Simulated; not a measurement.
# CH5AlFN (SMILES C[NH][AlH][F]) at MP2/def2-SVP

What is the vertical ionisation energy of CH5AlFN at MP2/def2-SVP? 

The results are computed with an electronic-structure code.

122 further runs of the same task are left out: 122 set aside as unsound or not needed. Runs told in other sessions of the task aren't counted.

**1. The structure to begin with**

The species is CH5AlFN (9 atoms), meant as a singlet with charge 0. As SMILES, `C[NH][AlH][F]`. The coordinates come from a PBE0-D4/def2-TZVP relaxation. This is one conformer, not always the lowest.

Bond lengths: C1–N2 1.448 Å, N2–Al3 1.758 Å, Al3–F4 1.652 Å, C1–H5 1.096 Å, C1–H6 1.093 Å, C1–H7 1.096 Å, N2–H8 1.009 Å, Al3–H9 1.571 Å. Some angles: C1–N2–Al3 127.2°, N2–Al3–F4 117.9°, C1–N2–H8 112.3°, Al3–N2–H8 120.5°, N2–C1–H5 112.3°, N2–C1–H6 110.0°, N2–C1–H7 112.3°, N2–Al3–H9 122.1°, F4–Al3–H9 120.1°, H5–C1–H6 107.1°.

**2. A single-point energy at MP2/def2-SVP**

job.yaml

```yaml
crystal:
  periodic: [false, false, false]
  atoms:
    - symbol: C
      position_ang: [-0.498500, 0.834500, -0.836100]
    - symbol: "N"
      position_ang: [-0.009500, -0.442400, -0.359300]
    - symbol: Al
      position_ang: [0.650300, -0.801700, 1.230200]
    - symbol: F
      position_ang: [1.143100, -2.349500, 1.529300]
    - symbol: H
      position_ang: [-1.557500, 0.796500, -1.116400]
    - symbol: H
      position_ang: [-0.401400, 1.589000, -0.050800]
    - symbol: H
      position_ang: [0.064700, 1.198400, -1.703100]
    - symbol: H
      position_ang: [-0.081000, -1.165900, -1.058800]
    - symbol: H
      position_ang: [0.778300, 0.294800, 2.347800]
basis:
  gaussian: {orbitals: def2-SVP}
accuracy: high
correlation: {method: mp2, frozen_orbitals: {Al: 5, C: 1, F: 1, H: 0, "N": 1}}
```

Command:

```console
$ dft run job.yaml --threads 1 --pin off --max-ram 2610MiB --events-out events.jsonl --progress --plain --runs-dir runs
```

Standard output:

```text
Warning: RAYON_NUM_THREADS=1 ignored (pool sized by the plan → 1); use --threads N
Functional definition: HF
  name "HF"
  exchange = exact_x
  correlation = 0
1942 factors; integrals over basis functions are off by at most 8.1e-9 eV
mean field evaluation 1: about -11873.0913 eV, gradient 4.0e1 eV
mean field evaluation 2: about -11873.1758 eV, gradient 4.0e1 eV
mean field evaluation 4: about -11876.5805 eV, gradient 2.7e0 eV
mean field evaluation 8: about -11876.6172 eV, gradient 1.3e-1 eV
mean field evaluation 16: about -11876.6173 eV, gradient 9.7e-9 eV
mean field -11876.61733475 eV, -436.4576367917 hartree, gradient 9.7e-9 eV, S^2 0.000000; 0 other end points of the search recorded, 0 dependent functions left out
8 core orbitals not correlated: weight in the atoms' cores, before any rotation towards them, 1.000 or more for the frozen orbitals, at most 0.000 for the correlated occupied ones
reference -11876.61733475 eV, -436.4576367917 hartree; 12, 12 occupied and 65, 65 virtual orbitals, 1942 factors
second order -15.34814097 eV of doubles, -0.00000000 eV of singles
Total energy: -11891.96547572 eV, -437.0216705689 hartree
```

It took 2.3 s on 1 thread of Arm Neoverse V2, shared host; peak memory 0.21 GiB.

**3. The doublet cation at the same level**

molecule.yaml

```yaml
crystal:
  periodic: [false, false, false]
  atoms:
    - {symbol: C, position_ang: [-0.498500, 0.834500, -0.836100]}
    - {symbol: "N", position_ang: [-0.009500, -0.442400, -0.359300]}
    - {symbol: Al, position_ang: [0.650300, -0.801700, 1.230200]}
    - {symbol: F, position_ang: [1.143100, -2.349500, 1.529300]}
    - {symbol: H, position_ang: [-1.557500, 0.796500, -1.116400]}
    - {symbol: H, position_ang: [-0.401400, 1.589000, -0.050800]}
    - {symbol: H, position_ang: [0.064700, 1.198400, -1.703100]}
    - {symbol: H, position_ang: [-0.081000, -1.165900, -1.058800]}
    - {symbol: H, position_ang: [0.778300, 0.294800, 2.347800]}
basis:
  gaussian:
    orbitals: def2-SVP
total_charge: 1
magnetization:
  spin_polarized: true
  initial_magnetization: 1
correlation:
  method: mp2
  frozen_orbitals: {Al: 5, C: 1, F: 1, H: 0, "N": 1}
accuracy: high
```

Command:

```console
$ dft run molecule.yaml --threads 1 --pin off --max-ram 2610MiB --events-out events.jsonl --progress --plain --runs-dir runs
```

Standard output:

```text
Warning: RAYON_NUM_THREADS=1 ignored (pool sized by the plan → 1); use --threads N
[... 4 set-up lines as earlier in the session ...]
1943 factors; integrals over basis functions are off by at most 8.1e-9 eV
mean field evaluation 1: about -11862.0830 eV, gradient 3.8e1 eV
mean field evaluation 2: about -11862.1692 eV, gradient 3.8e1 eV
mean field evaluation 4: about -11868.2146 eV, gradient 3.6e0 eV
mean field evaluation 8: about -11868.4723 eV, gradient 9.5e-1 eV
mean field evaluation 16: about -11868.4919 eV, gradient 1.3e-6 eV
mean field evaluation 32: about -11868.4715 eV, gradient 1.0e0 eV
mean field -11868.49188609 eV, -436.1590320610 hartree, gradient 4.7e-8 eV, S^2 0.760636; 1 other end points of the search recorded, 0 dependent functions left out
8 core orbitals not correlated: weight in the atoms' cores, before any rotation towards them, 1.000 or more for the frozen orbitals, at most 0.000 for the correlated occupied ones
reference -11868.49188609 eV, -436.1590320610 hartree; 12, 11 occupied and 65, 66 virtual orbitals, 1943 factors
second order -14.17269734 eV of doubles, -0.00000000 eV of singles
Total energy: -11882.66458343 eV, -436.6798690818 hartree
```

It took 3.6 s on 1 thread of Arm Neoverse V2, shared host; peak memory 0.35 GiB.

**4. Results**

Level: MP2/def2-SVP, 8 core orbitals frozen.

| quantity | value |
| --- | --- |
| singlet CH5AlFN: total energy | -437.02167 Eh |
| singlet CH5AlFN: correlation energy (8 core orbitals frozen) | -564.0 mEh |
| doublet cation: total energy | -436.67987 Eh |
| doublet cation: correlation energy (8 core orbitals frozen) | -520.8 mEh |
| doublet cation: ⟨S²⟩ of the reference determinant | 0.761 |
| vertical ionisation energy (to the doublet cation) | 9.301 eV |

What this shows: The vertical ionisation energy comes to 9.30 eV (897 kJ/mol).
